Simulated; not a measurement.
**B3LYP/6-31G(d) (spherical functions) run of C2H2O (SMILES C=C=O)**

Aim: the electronic atomisation energy of C2H2O at B3LYP/6-31G* (spherical functions), from 4 runs. 

The calculation is run with an electronic-structure code.

58 further runs of the same task are left out: 58 set aside as unsound or not needed.

## Step 1: The structure to begin with

The species is C2H2O (5 atoms), meant as a singlet with charge 0. As SMILES, `C=C=O`. The coordinates come from a PBE0-D4/def2-TZVP relaxation.

Bond lengths: C1–C2 1.307 Å, C2–O3 1.156 Å, C1–H4 1.080 Å, C1–H5 1.080 Å. Angles: C1–C2–O3 180.0°, C2–C1–H4 119.5°, C2–C1–H5 119.5°, H4–C1–H5 121.1°.

## Step 2: A single-point energy at B3LYP/6-31G(d) (spherical functions)

Contents of run.yaml:

```yaml
crystal:
  periodic: [false, false, false]
  atoms:
    - {symbol: C, position_ang: [-0.361800, 0.279000, -0.270700]}
    - {symbol: C, position_ang: [0.535300, -0.429800, 0.362500]}
    - {symbol: O, position_ang: [1.329000, -1.057000, 0.922700]}
    - {symbol: H, position_ang: [-1.204100, -0.217300, -0.729100]}
    - {symbol: H, position_ang: [-0.248500, 1.351400, -0.326800]}
basis:
  gaussian:
    orbitals: 6-31G_st_-spherical.json
hamiltonian:
  xc: {name: B3LYP}
accuracy: high
output: {orbitals: {seedname: orbitals}}
```

The basis set 6-31G* is read from a file made from the Basis Set Exchange's data (not shown).

Run with:

```sh
dft run run.yaml --threads 1 --pin off --max-ram 3480MiB --events-out events.jsonl --progress --plain --runs-dir runs
```

The program printed:

```text
Warning: RAYON_NUM_THREADS=1 ignored (pool sized by the plan → 1); use --threads N
Functional definition: B3LYP
  name "B3LYP"
  parameter a0 = 0.2
  parameter ax = 0.72
  parameter ac = 0.81
  exchange = (1 - a0 - ax)*slater_x + ax*b88_x + a0*exact_x
  correlation = (1 - ac)*vwn_rpa_c + ac*lyp_c
973 factors; integrals over basis functions are off by at most 2.9e-9 eV
mean field evaluation 1: about -4148.4370 eV, gradient 4.3e1 eV
mean field evaluation 2: about -4146.2062 eV, gradient 5.6e1 eV
mean field evaluation 4: about -4152.2992 eV, gradient 3.4e0 eV
mean field evaluation 8: about -4152.3225 eV, gradient 1.3e-2 eV
mean field evaluation 16: about -4152.3225 eV, gradient 1.2e-7 eV
mean field -4152.32252145 eV, -152.5950381179 hartree, gradient 3.5e-8 eV, S^2 0.000000; 0 other end points of the search recorded, 0 dependent functions left out
reference -4152.32254526 eV, -152.5950389930 hartree; 11, 11 occupied and 35, 35 virtual orbitals, 973 factors
Total energy: -4152.32254526 eV, -152.5950389930 hartree
```

Run time: 1.6 s. Hardware: 1 thread of Arm Neoverse V2, shared host; peak memory 0.11 GiB.

## Step 3: The C atom, same level

Contents of input.yaml:

```yaml
crystal:
  periodic: [false, false, false]
  atoms:
    - symbol: C
      position_ang: [0.000000, 0.000000, 0.000000]
basis:
  gaussian:
    orbitals: 6-31G_st_-spherical.json
magnetization:
  spin_polarized: true
  initial_magnetization: 2
hamiltonian:
  xc: {name: B3LYP}
accuracy: high
```

The basis set 6-31G* is read from a file made from the Basis Set Exchange's data (not shown).

Run the same way, it converges to -37.84469 Eh (log not shown).

## Step 4: The H atom at the same level

Contents of run.yaml:

```yaml
crystal:
  periodic: [false, false, false]
  atoms:
    - {symbol: H, position_ang: [0.000000, 0.000000, 0.000000]}
basis:
  gaussian: {orbitals: "6-31G*"}
accuracy: high
hamiltonian: {xc: {name: B3LYP}}
magnetization: {spin_polarized: true, initial_magnetization: 1}
```

Run the same way, it converges to -0.50027 Eh (log not shown).

## Step 5: The O atom at the same level

Contents of run.yaml:

```yaml
crystal:
  periodic: [false, false, false]
  atoms:
    - {symbol: O, position_ang: [0.000000, 0.000000, 0.000000]}
basis:
  gaussian:
    orbitals: 6-31G_st_-spherical.json
magnetization:
  spin_polarized: true
  initial_magnetization: 2
hamiltonian:
  xc: {name: B3LYP}
accuracy: high
```

The basis set 6-31G* is read from a file made from the Basis Set Exchange's data (not shown).

Run the same way, it converges to -75.05940 Eh (log not shown).

## Step 6: Outcome

Level: B3LYP/6-31G* (spherical functions).

| quantity | value |
| --- | --- |
| molecule: total energy | -152.59504 Eh |
| molecule: HOMO energy | -6.51 eV |
| molecule: LUMO energy | -0.84 eV |
| molecule: HOMO–LUMO gap | 5.67 eV |
| C atom: total energy | -37.84469 Eh |
| C atom: ⟨S²⟩ | 2.002 |
| H atom: total energy | -0.50027 Eh |
| H atom: ⟨S²⟩ | 0.750 |
| O atom: total energy | -75.05940 Eh |
| O atom: ⟨S²⟩ | 2.002 |
| electronic atomisation energy | 23.013 eV |

Taking the molecule apart into free atoms costs 23.01 eV (531 kcal/mol), before zero-point energy and without spin-orbit coupling.
